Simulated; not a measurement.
# H in 1s1: an all-electron calculation

Wanted: eigenvalues, radial structure and energy terms of neutral hydrogen.

Program: a radial shooting solver on a logarithmic mesh, Libxc functionals. Level of theory: non-relativistic Kohn-Sham, r2SCAN, spin-polarised, spherical densities, point nucleus; open shells are filled with parallel spins first. These are calculated values, not measurements, unless marked.

### 1 Starting point

```
element       : hydrogen (Z = 1)
charge        : 0
electrons     : 1
configuration : 1s1
```

The outer shells:

H
```
1s [↑ ]
```

In the logs a row gives level, spin channel, occupation and eigenvalue; Etot, Ekin, Encl (electron-nucleus), Eh (Hartree) and Exc are energies, all in hartree; err is the last residual, it the number of iterations.

### 2 The calculation

Input:

```text
Z 1
configuration 1s1 2s0 2p0
relativity non-relativistic
functional r2scan,r2scan
spin polarised
nucleus point
```

Log:

```text
1s      1   1.0000          -0.29494274
2s      1   0.0000           0.00283941
2p      1   0.0000           0.00472287
Etot -0.5001731828377743
Ekin 0.5001731786521768
Encl -0.9999792783952361
Eh 0.3103392937301691
Exc -0.3107063768248841
err 8.783574918973964e-07
it 7
```

### 3 Radial structure

From the orbitals of this run (lengths in bohr):

| level | occupation | energy (eV) | <r> | outermost maximum (interpolated) | 90 % within | nodes |
| --- | --- | --- | --- | --- | --- | --- |
| 1s up | 1 | -8.026 | 1.517 | 0.986 | 2.71 | 0 |

Radial density 4πr²ρ:

| r (bohr) | 4πr²ρ (e/bohr) |
| --- | --- |
| 0.0541 | 0.01076 |
| 0.0682 | 0.01664 |
| 0.0854 | 0.02516 |
| 0.108 | 0.03825 |
| 0.135 | 0.05668 |
| 0.170 | 0.08393 |
| 0.212 | 0.1205 |
| 0.266 | 0.1691 |
| 0.335 | 0.2334 |
| 0.419 | 0.3075 |
| 0.529 | 0.3908 |
| 0.662 | 0.4662 |
| 0.834 | 0.5212 |
| 1.04 | 0.5331 |
| 1.31 | 0.4918 |
| 1.65 | 0.3955 |
| 2.06 | 0.2729 |
| 2.60 | 0.1512 |
| 3.25 | 0.06685 |
| 4.10 | 0.02097 |
| 5.13 | 0.004732 |

Radial Coulomb (F) and exchange (G) integrals, eV:

| integral | shells | value |
| --- | --- | --- |
| F0 | 1s, 1s | 16.890 |

X-ray form factor f at sin θ/λ (1/Å): 0.05: 0.95, 0.15: 0.64, 0.25: 0.35, 0.4: 0.13, 0.6: 0.04, 1: 0.01, 1.5: 0.00.

### 4 Summary of results

```
                        quantity                   value
                    total energy        -0.50017 hartree
exchange-correlation share of it                 62.12 %
                            −T/E                  1.0000
          highest occupied level        1s up, -8.026 eV
    most extended occupied level  1s up, <r> = 1.52 bohr
 radius at density 0.001 e/bohr³               2.90 bohr
    maxima of the radial density                       1
         ionisation energy, NIST      13.598 (theory) eV
```

The radial density shows 1 maxima for 1 occupied principal shells. −T/E = 1.0000, near the virial value of 1. Minus the highest eigenvalue, 8.026 eV, is 59 % of the tabulated ionisation energy (13.598 eV); the potential of a semilocal functional falls off too fast, so its top eigenvalue is too shallow. 

The run behind this took 0.03 s on one thread (processor not recorded).
